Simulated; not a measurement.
# HgTe (rocksalt type): Wannier functions and tight-binding models, part 2 of 4

Where do the localised orbitals of HgTe (rocksalt type) sit, how far are they spread, and how do the settings change that? Plan: PBE, anion s p, 6×6×6; PBE, anion s p, 4×4×4; PBE, anion p, 6×6×6; PBE, all s p, disentangled, 6×6×6; PBE, metal d and anion p, 6×6×6; PBE, metal d, 6×6×6; r2SCAN, anion s p, 6×6×6; r2SCAN, metal d, 6×6×6 (level, trial orbitals, Wannier mesh).

Plane waves, PAW; no spin-orbit coupling unless a run is so named. Earlier steps stand in the parts before.

**4. PBE, anion p, 6×6×6**

The input, input.yaml:

```yaml
crystal:
  lattice:
    - [0.0, 3.0434522825, 3.0434522825]
    - [3.0434522825, 0.0, 3.0434522825]
    - [3.0434522825, 3.0434522825, 0.0]
  atoms:
    - { symbol: Hg, position: [0.0, 0.0, 0.0] }
    - { symbol: Te, position: [0.5, 0.5, 0.5] }
kpoints:
  mp_grid: { grid: [6, 6, 6] }
  band_path:
    path:
      - [[0.0, 0.0, 0.0], [0.5, 9.129665274031e-35, 0.5], [0.625, 0.25, 0.625]]
      - [[0.375, 0.375, 0.75], [0.0, 0.0, 0.0], [0.5, 0.5, 0.5], [0.5, 0.25, 0.75], [0.5, 9.129665274031e-35, 0.5]]
    npoints: 10
hamiltonian:
  xc: pbe
scf:
  occupations: { method: fermi_dirac, width: 0.02 }
  n_extra_bands: 6
output:
  forces: false
  stress: false
  eigenvalues: true
  wannier:
    kmesh: [6, 6, 6]
    projections: [{ species: Te, l: p, shell: 5 }]
    minimise: true
    write_hr: true
    conv_tol: 1.0e-08
    max_iter: 3000
```

The run is started by

```sh
$ dft run input.yaml --threads 4 --pin off --max-ram 3686MiB --backend cpu --events-out ev --progress --plain --runs-dir out
```

The program printed:

```text
Warning: RAYON_NUM_THREADS=4 ignored (pool sized by the plan → 4); use --threads N
scf.n_extra_bands = 6 over 18 filled bands (N_el = 36.0): the run solves 24 bands
Engine: dft, aarch64-unknown-linux-gnu
Pseudopotentials: kind: paw
Pseudopotential: Hg, paw, valence charge 20, recommended cutoff 420 eV (normal), Hg.paw
Pseudopotential: Te, paw, valence charge 16, recommended cutoff 420 eV (normal), Te.paw
Functional definition: PBE
  parameter kappa = 0.804
  parameter beta = 0.06672455060314922
  exchange = pbe_x(kappa = kappa, mu = beta*pi^2/3)
  correlation = pbe_c(beta = beta)
Crystal: 2 atoms, lattice volume = 56.381 Å³
Basis set: ecut = 420 eV, 1067 PW (Γ)
Bands: 24, of which v1, the nominal top of the filled ones, is band 18 counted from 1 (17 counted from 0)
Symmetry: 48 space group operations
Space group: Fm-3m (ITA 225), of the structure as read, at distance tolerance 3.8e-5 Å
k-points: 16 of 216
Non-local potential: Hg, projectors of the file, l = 0: 3, l = 1: 2, l = 2: 2, l = 3: 1
Non-local potential: Te, projectors of the file, l = 0: 2, l = 1: 2, l = 2: 2, l = 3: 2
PAW form: soft (Blöchl's): semilocal exchange-correlation on the pseudo side does not see the compensation charge
PAW one-centre angular grid: Hg, 590 points (default); XC on 64 Gauss nodes
PAW one-centre angular grid: Te, 590 points (default); XC on 64 Gauss nodes
Initial density: superposition of atomic densities (neutral atoms: chi_scale 0, normalization atom), corrected by the library's trained network
Initial wavefunctions: pseudopotential atomic-orbital guess
Functional: x = pbe(κ = 0.804, μ = 0.2195149727645171), c = pbe(β = 0.06672455060314922)
SCF iter   1: F=—  HF=-20793.479130 eV  |F-HF|=—  |Δ(HF+E_count)|=         —  Δρ=1.57e-3  dr2=2.39e-3  ethr=1.77e-3  ⟨swp⟩=6.4  Hψ=1864  notcnv=0
preconditioner: auto → LDOS  [insulator: Δε(μ)=0.129 eV  Ē_g=12.136 eV  σ=0.020 eV  W_gap=0.59  n_scr=14 (ndim 8)  ℏωp=21.0 eV  f_vac=0.026  D(μ)=2.81/eV (n_scr^D=26)  ε∞_Penn≈4.0  β→1.0]
SCF iter   2: F=—  HF=-20793.478617 eV  |F-HF|=—  |Δ(HF+E_count)|=   5.14e-4  Δρ=1.07e-3  dr2=6.58e-4  ethr=6.63e-6  ⟨swp⟩=2.6  Hψ=871  notcnv=0  defer=22
SCF iter   3: F=—  HF=-20793.478540 eV  |F-HF|=—  |Δ(HF+E_count)|=   7.68e-5  Δρ=4.29e-4  dr2=2.04e-4  ethr=1.83e-6  ⟨swp⟩=2.7  Hψ=661  notcnv=0  defer=22
SCF iter   4: F=—  HF=-20793.478474 eV  |F-HF|=—  |Δ(HF+E_count)|=   6.57e-5  Δρ=1.32e-4  dr2=1.01e-5  ethr=5.66e-7  ⟨swp⟩=2.2  Hψ=523  notcnv=0  defer=22
SCF iter   5: F=—  HF=-20793.478473 eV  |F-HF|=—  |Δ(HF+E_count)|=   1.07e-6  Δρ=3.39e-5  dr2=7.02e-7  ethr=2.79e-8  ⟨swp⟩=2.0  Hψ=587  notcnv=0  defer=22
SCF iter   6: F=-20793.478473 eV  HF=-20793.478473 eV  |F-HF|=1.04e-8  |Δ(HF+E_count)|=   2.11e-7  Δρ=8.07e-6  dr2=4.20e-8  ethr=2.78e-10  ⟨swp⟩=7.1  Hψ=1631  notcnv=0
SCF 1 converged in 6 iterations: F = -20793.478473 eV  dr2 = 4.20e-8
NSCF: frozen V_eff on 62 k-points
NSCF: frozen V_eff on 19 k-points
WARN: eigensolver did not converge (k=12): 1 band(s) unlocked after 20 sweeps at ethr=1.77e-12 eV (storage-precision floor; scheduled 1.00e-12 eV) (lowest unlocked band 23, counted from 0; max residual 7.64e-5 eV among the unlocked bands, 7.64e-5 eV over every band; other slots of this pass that fall short are told together in one closing line; warning suppressed until the next SCF loop or pass starts)
the Wannier pass solved 19 of the 216 points of its mesh, and has the states at the others by symmetry: states obtained by the crystal's operations at points that were solved too leave a residual of 2.09e-13 eV (read by the count's bands and the next), within 4.17e-6 eV
NSCF: frozen V_eff on 19 k-points
the Wannier pass solved 19 of the 216 points of its mesh, and has the states at the others by symmetry: states obtained by the crystal's operations at points that were solved too leave a residual of 3.10e-13 eV (read by the count's bands and the next), within 4.17e-6 eV
SCF converged after 6 iterations
Free energy (F): -20793.478473 eV
Harris-Foulkes:  -20793.478473 eV  (|F-HF|=1.04e-8)
Internal energy: -20793.475173 eV  (E = F + TS)
E sigma→0 (E₀):  -20793.476823 eV
Entropy (-TS):   -0.003300 eV (-1.650 meV/atom)
Fermi energy:    11.320136 eV
--- Per-component energies (eV) ---
  E_band       = -675.307591
  E_kinetic    = 783.718565
  E_local      = -3977.319500  (includes V_loc(G=0)·N_el)
  E_nonlocal   = -237.960714
  E_hartree    = 1971.755950
  E_xc         = -344.646320
  E_vxc        = -366.375571  (∫ρ·V_xc dr)
  E_paw        = -14606.492099  (= ΣΔE_a)
  E_vpaw       = -820.868729  (= ΣTr[D̂ρ^β])
  E_aug_tail   = 0.000761  (compensation charges beyond the density's cutoff)
  E_ewald      = -4382.531815
  E_smearing   = -0.003300  (= −TS)
  E_closure    = -0.000000  (closes the sum)
  Σ components = -20793.478473   (vs F -20793.478473, Δ=0.00e0)
--- Band table (eV; the first three rows and the last of 16) ---
  k-point 0: bands = ["-103.4610", "-51.9089", "-51.9089", "-51.9089", "-25.4668", "-25.4668", "-25.4662", "-25.4662", "-25.4662", "-0.8579", "4.5171", "4.5171", "4.5756", "4.5756", "4.5756", "10.3055", "10.4905", "10.4905", "10.4905", "18.9373", "18.9373", "18.9373", "19.0059", "19.0059"]
  k-point 1: bands = ["-103.4610", "-51.9090", "-51.9089", "-51.9089", "-25.4667", "-25.4667", "-25.4661", "-25.4659", "-25.4659", "-0.6200", "4.4270", "4.4270", "4.5396", "4.6133", "4.6133", "8.0923", "10.7086", "10.7086", "12.5520", "16.8178", "17.5068", "17.5068", "18.8731", "19.5967"]
  k-point 2: bands = ["-103.4610", "-51.9092", "-51.9089", "-51.9089", "-25.4667", "-25.4667", "-25.4658", "-25.4652", "-25.4652", "-0.0267", "4.2502", "4.2502", "4.3493", "4.7006", "4.7006", "6.3073", "11.1980", "11.1980", "13.7351", "15.3266", "15.8869", "15.8869", "19.7878", "20.8893"]
  k-point 15: bands = ["-103.4610", "-51.9092", "-51.9091", "-51.9091", "-25.4672", "-25.4661", "-25.4660", "-25.4649", "-25.4643", "0.3011", "4.3907", "4.4861", "4.6634", "4.8217", "5.2948", "7.0862", "7.4351", "8.4066", "11.9060", "16.9936", "17.2419", "19.2076", "21.1266", "22.5898"]
Wannier search: line search 1 of at most 3000: gauge-dependent spread (as the search counts it) 0.2868904 Å², largest recent change 4.6e-2 Å² and fall left 1.6e-5 Å² against conv_tol 1.0e-8 Å², 0 stops escaped
```

Run time: 2.8 s. Hardware: 4 threads of Arm Neoverse V1, shared host; peak memory 0.38 GiB.

The eigensolver's warning concerns residuals under 0.0001 eV, too small to move the results.

wannier.win names the bands that the functions span: combinations of 16-19 (counted from 1; 18 are filled by count, though the bands overlap). Combinations are drawn from entangled bands, so such a model needn't follow any one band.

The head of wannier.spreads.toml:

```toml
omega_i_ang2 = 14.004191042707326
omega_d_ang2 = 0.00000000000000000000000002150332639332694
omega_od_ang2 = 0.21422638465500554
omega_total_ang2 = 14.218417427362331
least_projectability = 0.5925531204614163
b_vectors_match_mmn = true
n_iter = 26
converged = true
rejected_fitted_steps = 0
```

The functions (centres in Å, on-site energies from the highest level of the last filled band):

```csv
n,x,y,z,spread (Å²),on-site (eV),nearest atoms,distance (Å)
1,3.043,3.043,3.043,4.739,-2.647,Te2,0.00
2,3.043,3.043,3.043,4.739,-2.647,Te2,0.00
3,3.043,3.043,3.043,4.739,-2.647,Te2,0.00
```

The largest hoppings ⟨m, 0|H|n, R⟩, one of each Hermitian pair (signs follow the phases of the functions):

```
m  n       R  distance (Å)  t (eV)
2  2  1 0 -1          4.30   0.638
3  3  1 -1 0          4.30   0.638
1  1   1 0 0          4.30   0.638
2  3  0 1 -1          4.30   0.359
3  2  0 1 -1          4.30   0.359
2  1   0 0 1          4.30   0.359
1  2   0 0 1          4.30   0.359
3  1   0 1 0          4.30  -0.359
1  3   0 1 0          4.30  -0.359
1  1   0 1 0          4.30   0.353
1  1   0 0 1          4.30   0.353
3  3  0 1 -1          4.30   0.353
3  3   0 1 0          4.30   0.353
2  2   0 0 1          4.30   0.353
```

Interpolated bands at the corners of the path, eV from the highest level of the last filled band:

```csv
point,e1,e2,e3
Γ,-1.01,-1.01,-1.01
X,-4.57,-2.57,-2.57
U,-4.55,-4.00,-1.67
K,-4.55,-4.00,-1.67
Γ,-1.01,-1.01,-1.01
L,-5.79,0.00,0.00
W,-3.54,-3.54,-2.80
X,-4.57,-2.57,-2.57
```

Along the path each interpolated band stays within 0.77, 0.69, 0.78 eV of the nearest computed level, from the lowest band up.

**5. PBE, all s p, disentangled, 6×6×6**

Edit input.yaml of step 4 so:

```diff
@@ -19,3 +19,3 @@
   occupations: { method: fermi_dirac, width: 0.02 }
-  n_extra_bands: 6
+  n_extra_bands: 8
 output:
@@ -26,3 +26,7 @@
     kmesh: [6, 6, 6]
-    projections: [{ species: Te, l: p, shell: 5 }]
+    projections:
+      - { species: Te, l: s, shell: 5 }
+      - { species: Te, l: p, shell: 5 }
+      - { species: Hg, l: s, shell: 6 }
+      - { species: Hg, l: p, shell: 6 }
     minimise: true
@@ -31 +35,2 @@
     max_iter: 3000
+    disentanglement: { window: [-14.5, 27.5], frozen_window: [5.0, 13.0] }
```

The run is started by

```sh
$ dft run input.yaml --threads 4 --pin off --max-ram 3686MiB --backend cpu --events-out ev --progress --plain --runs-dir out
```

The program printed:

```text
Warning: RAYON_NUM_THREADS=4 ignored (pool sized by the plan → 4); use --threads N
Hg: the file doesn't list 6p, so it is added from the neutral free atom; the dataset's partial waves leave at most 2.0e-4 of an orbital's norm unspanned inside its sphere
scf.n_extra_bands = 8 over 18 filled bands (N_el = 36.0): the run solves 26 bands
[... 9 set-up lines as earlier in the session ...]
Crystal: 2 atoms, lattice volume = 56.381 Å³
Basis set: ecut = 420 eV, 1067 PW (Γ)
Bands: 26, of which v1, the nominal top of the filled ones, is band 18 counted from 1 (17 counted from 0)
[... 2 set-up lines as earlier in the session ...]
k-points: 16 of 216
[... 8 set-up lines as earlier in the session ...]
SCF iter   1: F=—  HF=-20793.479148 eV  |F-HF|=—  |Δ(HF+E_count)|=         —  Δρ=1.58e-3  dr2=2.39e-3  ethr=1.77e-3  ⟨swp⟩=6.1  Hψ=2010  notcnv=0
preconditioner: auto → LDOS  [insulator: Δε(μ)=0.129 eV  Ē_g=13.571 eV  σ=0.020 eV  W_gap=0.59  n_scr=14 (ndim 8)  ℏωp=21.0 eV  f_vac=0.026  D(μ)=2.81/eV (n_scr^D=26)  ε∞_Penn≈3.4  β→1.0]
SCF iter   2: F=—  HF=-20793.478616 eV  |F-HF|=—  |Δ(HF+E_count)|=   5.32e-4  Δρ=1.07e-3  dr2=6.57e-4  ethr=6.65e-6  ⟨swp⟩=2.2  Hψ=839  notcnv=0  defer=42
SCF iter   3: F=—  HF=-20793.478538 eV  |F-HF|=—  |Δ(HF+E_count)|=   7.78e-5  Δρ=4.29e-4  dr2=2.04e-4  ethr=1.82e-6  ⟨swp⟩=2.7  Hψ=655  notcnv=0  defer=42
SCF iter   4: F=—  HF=-20793.478474 eV  |F-HF|=—  |Δ(HF+E_count)|=   6.37e-5  Δρ=1.29e-4  dr2=9.73e-6  ethr=5.67e-7  ⟨swp⟩=2.1  Hψ=512  notcnv=0  defer=42
SCF iter   5: F=—  HF=-20793.478473 eV  |F-HF|=—  |Δ(HF+E_count)|=   1.27e-6  Δρ=3.20e-5  dr2=6.16e-7  ethr=2.70e-8  ⟨swp⟩=2.1  Hψ=602  notcnv=0  defer=42
SCF iter   6: F=-20793.478473 eV  HF=-20793.478473 eV  |F-HF|=1.18e-8  |Δ(HF+E_count)|=   1.81e-7  Δρ=7.79e-6  dr2=3.93e-8  ethr=2.78e-10  ⟨swp⟩=7.4  Hψ=1827  notcnv=0
SCF 1 converged in 6 iterations: F = -20793.478473 eV  dr2 = 3.93e-8
NSCF: frozen V_eff on 62 k-points
NSCF: frozen V_eff on 19 k-points
WARN: eigensolver did not converge (k=18): 1 band(s) unlocked after 20 sweeps at ethr=2.14e-12 eV (storage-precision floor; scheduled 1.00e-12 eV) (lowest unlocked band 25, counted from 0; max residual 2.84e-6 eV among the unlocked bands, 2.84e-6 eV over every band; other slots of this pass that fall short are told together in one closing line; warning suppressed until the next SCF loop or pass starts)
the Wannier pass solved 19 of the 216 points of its mesh, and has the states at the others by symmetry: states obtained by the crystal's operations at points that were solved too leave a residual of 5.02e-13 eV (read by the count's bands and the next), within 4.17e-6 eV
NSCF: frozen V_eff on 19 k-points
the Wannier pass solved 19 of the 216 points of its mesh, and has the states at the others by symmetry: states obtained by the crystal's operations at points that were solved too leave a residual of 3.91e-13 eV (read by the count's bands and the next), within 4.17e-6 eV
NSCF: frozen V_eff on 19 k-points
the Wannier pass solved 19 of the 216 points of its mesh, and has the states at the others by symmetry: states obtained by the crystal's operations at points that were solved too leave a residual of 5.44e-13 eV (read by the count's bands and the next), within 4.17e-6 eV
SCF converged after 6 iterations
Free energy (F): -20793.478473 eV
Harris-Foulkes:  -20793.478473 eV  (|F-HF|=1.18e-8)
Internal energy: -20793.475173 eV  (E = F + TS)
E sigma→0 (E₀):  -20793.476823 eV
Entropy (-TS):   -0.003300 eV (-1.650 meV/atom)
Fermi energy:    11.320139 eV
--- Per-component energies (eV) ---
  E_band       = -675.307301
  E_kinetic    = 783.718493
  E_local      = -3977.319119  (includes V_loc(G=0)·N_el)
  E_nonlocal   = -237.960785
  E_hartree    = 1971.755647
  E_xc         = -344.646318
  E_vxc        = -366.375569  (∫ρ·V_xc dr)
  E_paw        = -14606.492036  (= ΣΔE_a)
  E_vpaw       = -820.868673  (= ΣTr[D̂ρ^β])
  E_aug_tail   = 0.000761  (compensation charges beyond the density's cutoff)
  E_ewald      = -4382.531815
  E_smearing   = -0.003300  (= −TS)
  E_closure    = -0.000000  (closes the sum)
  Σ components = -20793.478473   (vs F -20793.478473, Δ=0.00e0)
--- Band table (eV; the first three rows and the last of 16) ---
  k-point 0: bands = ["-103.4610", "-51.9089", "-51.9089", "-51.9089", "-25.4668", "-25.4668", "-25.4662", "-25.4662", "-25.4662", "-0.8579", "4.5171", "4.5171", "4.5756", "4.5756", "4.5756", "10.3055", "10.4905", "10.4905", "10.4905", "18.9373", "18.9373", "18.9373", "19.0059", "19.0059", "19.0059", "19.4135"]
  k-point 1: bands = ["-103.4610", "-51.9090", "-51.9089", "-51.9089", "-25.4667", "-25.4667", "-25.4661", "-25.4659", "-25.4659", "-0.6200", "4.4270", "4.4270", "4.5396", "4.6134", "4.6134", "8.0923", "10.7086", "10.7086", "12.5520", "16.8178", "17.5068", "17.5068", "18.8731", "19.5967", "19.5967", "21.8576"]
  k-point 2: bands = ["-103.4610", "-51.9092", "-51.9089", "-51.9089", "-25.4667", "-25.4667", "-25.4658", "-25.4652", "-25.4652", "-0.0267", "4.2502", "4.2502", "4.3493", "4.7006", "4.7006", "6.3073", "11.1980", "11.1980", "13.7351", "15.3266", "15.8869", "15.8869", "19.7878", "20.8893", "20.8893", "25.3775"]
  k-point 15: bands = ["-103.4610", "-51.9092", "-51.9091", "-51.9090", "-25.4672", "-25.4661", "-25.4660", "-25.4649", "-25.4643", "0.3011", "4.3907", "4.4861", "4.6634", "4.8217", "5.2948", "7.0862", "7.4351", "8.4066", "11.9060", "16.9936", "17.2419", "19.2076", "21.1266", "22.5898", "24.5302", "25.2701"]
Wannier search: line search 1 of at most 3000: gauge-dependent spread (as the search counts it) 6.2218221 Å², largest recent change 2.5e0 Å² and fall left 2.1e-2 Å² against conv_tol 1.0e-8 Å², 0 stops escaped
WARN: <dir> by an estimate from the overlaps, the levels of the selected subspace lie 0.023 eV from the frozen bands on average, midway between mesh points. Up to 0.02 eV counts as a good interpolation. More projections, another frozen window or a finer output.wannier.kmesh can bring them closer
WARN: <dir> 296 periodic images of 296 elements of H(R) lie 4.88e-4 to 1.95e-3 Å beyond their element's nearest image, near the 9.77e-4 Å window within which an element is shared among its images; whether they share it moves the interpolated H(k) by 4.9e-2 eV (Frobenius norm, root mean square over the Brillouin zone); at the model's own mesh points H(k) does not change
```

Wall time 7.4 s (4 threads of Arm Neoverse V1, shared host); peak memory 0.5 GiB.

The eigensolver's warning concerns residuals under 0.0001 eV, too small to move the results.

The windows are typed on the program's own energy scale, on which the last band filled by count tops at 11.50 eV (the bands overlap, so it is not filled everywhere).

The head of wannier.spreads.toml:

```toml
omega_i_ang2 = 21.805921614474215
omega_d_ang2 = 0.03013352420531775
omega_od_ang2 = 3.5229644211957294
omega_total_ang2 = 25.35901955987526
least_projectability = 0.1743416708625382
b_vectors_match_mmn = true
n_iter = 51
converged = true
rejected_fitted_steps = 0
dis_converged = true
dis_n_iter = 162
dis_n_moved = 0
dis_level_miss = 0.023415309025577556
```

The functions (centres in Å, on-site energies from the highest level of the last filled band):

| n | x | y | z | spread (Å²) | on-site (eV) | nearest atoms | distance (Å) |
| --- | --- | --- | --- | --- | --- | --- | --- |
| 1 | 3.362 | 2.724 | 2.724 | 3.499 | -1.355 | Te2 | 0.55 |
| 2 | 3.363 | 3.362 | 3.363 | 3.499 | -1.355 | Te2 | 0.55 |
| 3 | 2.724 | 2.724 | 3.363 | 3.499 | -1.355 | Te2 | 0.55 |
| 4 | 2.724 | 3.363 | 2.725 | 3.498 | -1.354 | Te2 | 0.55 |
| 5 | -0.407 | -0.407 | -0.407 | 2.841 | 2.215 | Hg1 | 0.70 |
| 6 | 0.407 | 0.407 | -0.407 | 2.841 | 2.215 | Hg1 | 0.70 |
| 7 | 0.407 | -0.407 | 0.407 | 2.841 | 2.215 | Hg1 | 0.70 |
| 8 | -0.407 | 0.407 | 0.407 | 2.841 | 2.215 | Hg1 | 0.70 |

The largest hoppings ⟨m, 0|H|n, R⟩, one of each Hermitian pair (signs follow the phases of the functions):

```csv
m,n,R,distance (Å),t (eV)
2,3,0 0 0,0.90,2.035
1,2,0 0 0,0.90,-2.035
1,3,0 0 0,0.90,2.035
2,4,0 0 0,0.90,-2.035
3,4,0 0 0,0.90,2.035
1,4,0 0 0,0.90,-2.035
6,7,0 0 0,1.15,1.834
7,8,0 0 0,1.15,-1.834
5,7,0 0 0,1.15,-1.834
5,6,0 0 0,1.15,1.834
6,8,0 0 0,1.15,1.834
5,8,0 0 0,1.15,-1.834
1,7,0 0 1,2.32,-1.735
2,8,0 1 1,2.32,-1.735
```

Interpolated bands at the corners of the path, eV from the highest level of the last filled band:

| point | e1 | e2 | e3 | e4 | e5 | e6 | e7 | e8 |
| --- | --- | --- | --- | --- | --- | --- | --- | --- |
| Γ | -12.30 | -1.19 | -1.01 | -1.01 | -1.01 | 7.51 | 7.51 | 7.51 |
| X | -6.09 | -4.57 | -3.00 | -2.57 | -2.57 | 8.97 | 8.97 | 10.45 |
| U | -6.11 | -4.83 | -3.96 | -1.76 | -0.23 | 6.81 | 6.97 | 9.72 |
| K | -6.11 | -4.83 | -3.96 | -1.76 | -0.23 | 6.81 | 6.97 | 9.72 |
| Γ | -12.30 | -1.19 | -1.01 | -1.01 | -1.01 | 7.51 | 7.51 | 7.51 |
| L | -11.01 | -5.79 | 0.00 | 0.00 | 2.78 | 3.58 | 3.83 | 3.83 |
| W | -6.13 | -4.62 | -3.61 | -3.55 | 1.52 | 4.53 | 9.47 | 9.49 |
| X | -6.09 | -4.57 | -3.00 | -2.57 | -2.57 | 8.97 | 8.97 | 10.45 |

Along the path each interpolated band stays within 1.73, 0.07, 0.06, 0.03, 0.43, 0.50, 1.00, 1.27 eV of the nearest computed level, from the lowest band up; bands outside the frozen window needn't match, and between the mesh's points a coarse mesh lets the others stray too.

Misses of an eV or more mean that the model does not follow those bands.

The least projectability is 0.17: some state is hardly reached by the trial orbitals.

(Part 2 of 4 ends here.)
